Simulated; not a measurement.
**YAl5N6: from a guess to a relaxed structure**

The task: take a trial cell of YAl5N6 to zero force and stress.

Computed with an electronic-structure code (DFT PBE, scalar-relativistic, plane waves, PAW, unless a step's input says otherwise).

1 further run of the same task is left out (it didn't finish).

### 1 The system as given

It takes space group P31m (No. 157, trigonal). Conventional cell: a = 5.891 Å, b = 5.891 Å, c = 5.442 Å, α = 90.00°, β = 90.00°, γ = 120.00°. Around Y (site symmetry 3m) lie 4 N at 2.07 Å. Around Al (site symmetry 3) lie 4 N at 2.07 Å. Al (site symmetry m) has 4 N at 2.07 Å as nearest neighbours. N (site symmetry 3) has 4 Al at 2.07 Å as nearest neighbours. N (site symmetry 3m) has 1 Y at 2.07 Å and 3 Al at 2.07 Å as nearest neighbours. N (site symmetry m) has 3 Al at 2.07 Å and 1 Y at 2.07 Å as nearest neighbours.

Structure file:

```cif
data_structure
_symmetry_space_group_name_H-M 'P 1'
_symmetry_Int_Tables_number 1
_cell_length_a 5.8910
_cell_length_b 5.8910
_cell_length_c 5.4421
_cell_angle_alpha 90.000
_cell_angle_beta 90.000
_cell_angle_gamma 120.000
_cell_volume 163.56
loop_
_atom_site_label
_atom_site_type_symbol
_atom_site_fract_x
_atom_site_fract_y
_atom_site_fract_z
_atom_site_occupancy
Y1 Y 0.00000 0.00000 0.00000 1
Al1 Al 0.66667 0.33333 0.00000 1
Al2 Al 0.33333 0.66667 0.00000 1
Al3 Al 0.00000 0.33333 0.50000 1
Al4 Al 0.66667 0.66667 0.50000 1
Al5 Al 0.33333 0.00000 0.50000 1
N1 N 0.66667 0.33333 0.38000 1
N2 N 0.33333 0.66667 0.38000 1
N3 N 0.00000 0.00000 0.38000 1
N4 N 0.00000 0.33333 0.88000 1
N5 N 0.66667 0.66667 0.88000 1
N6 N 0.33333 0.00000 0.88000 1
```

The start is an ordering of an alloy on its end members' structure types: elements ordered on the sites of the AlN type, Al/Y on Al (P31m, No. 157).

### 2 The guess as it stands, on a coarse mesh

Input file input.yaml:

```yaml
crystal:
  lattice:
    - [5.89098913, 0.0, 0.0]
    - [-2.94549456, 5.10174624, 0.0]
    - [0.0, 0.0, 5.44208114]
  atoms:
    - { symbol: "Y", position: [0.0, 0.0, 0.0] }
    - { symbol: Al, position: [0.66666667, 0.33333333, 0.0] }
    - { symbol: Al, position: [0.33333333, 0.66666667, 0.0] }
    - { symbol: Al, position: [0.0, 0.33333333, 0.5] }
    - { symbol: Al, position: [0.66666667, 0.66666667, 0.5] }
    - { symbol: Al, position: [0.33333333, 0.0, 0.5] }
    - { symbol: "N", position: [0.66666667, 0.33333333, 0.38] }
    - { symbol: "N", position: [0.33333333, 0.66666667, 0.38] }
    - { symbol: "N", position: [0.0, 0.0, 0.38] }
    - { symbol: "N", position: [0.0, 0.33333333, 0.88] }
    - { symbol: "N", position: [0.66666667, 0.66666667, 0.88] }
    - { symbol: "N", position: [0.33333333, 0.0, 0.88] }
basis:
  ecutwfc: 420
kpoints:
  mp_grid: { grid: [3, 3, 4] }
hamiltonian:
  xc: pbe
scf:
  occupations: { method: gaussian, width: 0.1 }
  lower_state_search: "off"
output:
  forces: true
  stress: true
  eigenvalues: true
```

Run with:

```
$ dft run input.yaml --threads 1 --pin off --max-ram 2560MiB --backend cpu --events-out ev --progress --plain --runs-dir out
```

The program printed:

```text
Warning: RAYON_NUM_THREADS=1 ignored (pool sized by the plan → 1); use --threads N
Engine: dft, aarch64-unknown-linux-gnu
Pseudopotentials: kind: paw
Pseudopotential: Y, paw, valence charge 11, recommended cutoff 420 eV (normal), Y.paw
Pseudopotential: Al, paw, valence charge 3, recommended cutoff 420 eV (normal), Al.paw
Pseudopotential: N, paw, valence charge 5, recommended cutoff 420 eV (normal), N.paw
Functional definition: PBE
  parameter kappa = 0.804
  parameter beta = 0.06672455060314922
  exchange = pbe_x(kappa = kappa, mu = beta*pi^2/3)
  correlation = pbe_c(beta = beta)
Crystal: 12 atoms, lattice volume = 163.558 Å³
Basis set: ecut = 420 eV, 3199 PW (Γ), exchange–correlation on 80×80×80 points (8 copies of the dense FFT grid, shifted against one another)
Bands: 40, of which v1, the nominal top of the filled ones, is band 28 counted from 1 (27 counted from 0)
Symmetry: 6 space group operations
Space group: P31m (ITA 157), of the structure as read, at distance tolerance 5.5e-5 Å
k-points: 10 of 36 (time reversal used)
Non-local potential: Y, projectors of the file, l = 0: 3, l = 1: 2, l = 2: 2, l = 3: 1
Non-local potential: Al, projectors of the file, l = 0: 2, l = 1: 2, l = 2: 1
Non-local potential: N, projectors of the file, l = 0: 2, l = 1: 2, l = 2: 1
PAW form: soft (Blöchl's): semilocal exchange-correlation on the pseudo side does not see the compensation charge
PAW one-centre angular grid: Y, 590 points (default); XC on 64 Gauss nodes
PAW one-centre angular grid: Al, 110 points (default); XC on 64 Gauss nodes
PAW one-centre angular grid: N, 110 points (default); XC on 64 Gauss nodes
Initial density: superposition of atomic densities (neutral atoms: chi_scale 0, normalization atom), corrected by the library's trained network
Initial wavefunctions: pseudopotential atomic-orbital guess
Functional: x = pbe(κ = 0.804, μ = 0.2195149727645171), c = pbe(β = 0.06672455060314922)
SCF iter   1: F=—  HF=-8852.381839 eV  |F-HF|=—  |Δ(HF+E_count)|=         —  Δρ=2.50e-3  dr2=9.72e-3  ethr=1.77e-3  ⟨swp⟩=6.3  Hψ=1831  notcnv=0  defer=1
preconditioner: auto → Resta (q_TF=auto, 2.282 Å⁻¹)  ε∞=4.0  [insulator: Δε(μ)=2.275 eV  Ē_g=12.280 eV  σ=0.100 eV  W_gap=1.00  n_scr=26 (ndim 8)  ℏωp=21.3 eV  f_vac=0.000  D(μ)=0.00/eV (n_scr^D=0)  ε∞_Penn≈4.0]
SCF iter   2: F=—  HF=-8852.381597 eV  |F-HF|=—  |Δ(HF+E_count)|=   2.42e-4  Δρ=1.24e-3  dr2=1.52e-3  ethr=1.74e-5  ⟨swp⟩=2.3  Hψ=724  notcnv=0  defer=2
SCF iter   3: F=—  HF=-8852.381841 eV  |F-HF|=—  |Δ(HF+E_count)|=   2.43e-4  Δρ=5.53e-4  dr2=4.30e-4  ethr=2.71e-6  ⟨swp⟩=2.8  Hψ=614  notcnv=0
automatic band count: iteration 3 solves 37 bands in place of 40: the levels show a gap, and the empty bands left out lie too high to hold charge; the band table lists the bands solved (type scf.n_extra_bands for more)
SCF iter   4: F=—  HF=-8852.381977 eV  |F-HF|=—  |Δ(HF+E_count)|=   1.37e-4  Δρ=1.66e-4  dr2=4.77e-5  ethr=7.68e-7  ⟨swp⟩=2.3  Hψ=540  notcnv=0
SCF iter   5: F=—  HF=-8852.382283 eV  |F-HF|=—  |Δ(HF+E_count)|=   3.05e-4  Δρ=6.26e-5  dr2=6.18e-6  ethr=8.52e-8  ⟨swp⟩=2.0  Hψ=565  notcnv=0
SCF iter   6: F=—  HF=-8852.382285 eV  |F-HF|=—  |Δ(HF+E_count)|=   2.64e-6  Δρ=1.36e-5  dr2=3.36e-7  ethr=1.10e-8  ⟨swp⟩=2.0  Hψ=526  notcnv=0
SCF iter   7: F=-8852.382285 eV  HF=-8852.382285 eV  |F-HF|=3.08e-8  |Δ(HF+E_count)|=   3.00e-7  Δρ=6.31e-6  dr2=7.36e-8  ethr=1.79e-10  ⟨swp⟩=7.9  Hψ=1501  notcnv=0
SCF 1 converged in 7 iterations: F = -8852.382285 eV  dr2 = 7.36e-8
SCF converged after 7 iterations
Free energy (F): -8852.382285 eV
Harris-Foulkes:  -8852.382285 eV  (|F-HF|=3.08e-8)
Internal energy: -8852.382285 eV  (E = F + TS)
E sigma→0 (E₀):  -8852.382285 eV
Fermi energy:    7.051143 eV
--- Per-component energies (eV) ---
  E_band       = -83.683593
  E_kinetic    = 1199.193983
  E_local      = -2276.355546  (includes V_loc(G=0)·N_el)
  E_nonlocal   = 366.874061
  E_hartree    = 806.108604
  E_xc         = -733.159281
  E_vxc        = -803.114944  (∫ρ·V_xc dr)
  E_paw        = -5922.138898  (= ΣΔE_a)
  E_vpaw       = -182.497467  (= ΣTr[D̂ρ^β])
  E_aug_tail   = 0.000542  (compensation charges beyond the density's cutoff)
  E_ewald      = -2292.905751
  E_smearing   = -0.000000  (= −TS)
  E_closure    = -0.000000  (closes the sum)
  Σ components = -8852.382285   (vs F -8852.382285, Δ=0.00e0)
--- Forces (eV/Å), atoms counted from 1 ---
  atom   1  Y      0.00000000    -0.00000000    -0.68040521
  atom   2  Al     0.00000000    -0.00000000    -0.37654469
  atom   3  Al     0.00000000    -0.00000000    -0.37654469
  atom   4  Al    -0.14216810     0.24624238     0.34609932
  atom   5  Al    -0.14216810    -0.24624238     0.34609932
  atom   6  Al     0.28433620    -0.00000000     0.34609932
  atom   7  N      0.00000000    -0.00000000    -0.17429736
  atom   8  N      0.00000000    -0.00000000    -0.17429736
  atom   9  N     -0.00000000     0.00000000     4.62613739
  atom  10  N     -2.21007972     3.82797037    -1.29415639
  atom  11  N     -2.21007972    -3.82797037    -1.29415639
  atom  12  N      4.42015944    -0.00000000    -1.29415639
  max |Σ_I F_I| component: 1.23e-4 eV/Å
--- Stress (GPa, compression-positive) ---
      -14.275869       0.000000       0.000000
        0.000000     -14.275869      -0.000000
        0.000000      -0.000000     -13.891587
  P = ⅓ Tr σ = -14.1478 GPa (-141.478 kbar)
--- Band table (eV; the first three rows and the last of 10) ---
  k-point 0: bands = ["-32.7273", "-13.4235", "-13.4235", "-13.4233", "-7.7256", "-6.3472", "-6.2157", "-6.0283", "-5.6419", "-5.6419", "1.2574", "2.1623", "2.1623", "2.3480", "2.3873", "2.3873", "3.5763", "3.5763", "3.8120", "4.3829", "4.3829", "4.5099", "5.1203", "5.2571", "5.2571", "5.3527", "5.3527", "5.4473", "8.1899", "10.3782", "10.3782", "10.9987", "12.2485", "12.2485", "12.4053", "13.0470", "13.0470"]
  k-point 1: bands = ["-32.7272", "-13.4446", "-13.4225", "-13.4225", "-7.5416", "-6.4342", "-6.3364", "-5.9652", "-5.6355", "-5.6355", "1.6411", "1.7224", "1.7224", "1.8967", "2.5589", "2.5589", "3.7097", "3.7194", "3.7194", "4.4944", "4.6322", "4.6322", "4.6873", "5.1655", "5.1655", "5.4496", "5.4496", "5.6581", "8.9635", "10.8116", "10.8116", "10.9994", "12.1915", "12.1915", "12.3648", "12.3648", "12.7182"]
  k-point 2: bands = ["-32.7271", "-13.4657", "-13.4215", "-13.4215", "-7.2204", "-6.8015", "-6.3255", "-5.8846", "-5.6291", "-5.6291", "1.4652", "1.4652", "1.6021", "2.3555", "2.6421", "2.6421", "2.7711", "3.6541", "3.6541", "4.3809", "5.0556", "5.0605", "5.0605", "5.0825", "5.0825", "5.5121", "5.5121", "5.6384", "9.9741", "10.7793", "11.3022", "11.3022", "11.6961", "11.6961", "12.0015", "12.2626", "12.2626"]
  k-point 9: bands = ["-32.7271", "-13.4417", "-13.4371", "-13.4371", "-6.8167", "-6.8167", "-6.4636", "-5.8665", "-5.8665", "-5.8007", "1.5672", "1.5672", "1.8278", "2.1563", "2.1563", "3.2303", "3.2303", "3.3507", "4.3687", "4.5567", "4.5567", "4.7153", "4.9256", "4.9256", "5.1129", "5.3672", "5.7523", "5.7523", "10.3385", "10.3385", "10.5574", "11.1164", "11.1164", "11.5555", "12.0230", "12.0230", "12.5867"]
```

It took 6.3 s on 1 thread of Arm Neoverse V1, shared host; peak memory 0.35 GiB.

Read-out: pressure -14.1 GPa, largest force 4.63 eV/Å, gap on this mesh 2.29 eV. A cheap, loose relaxation comes first.

[end of part 1 of 3]
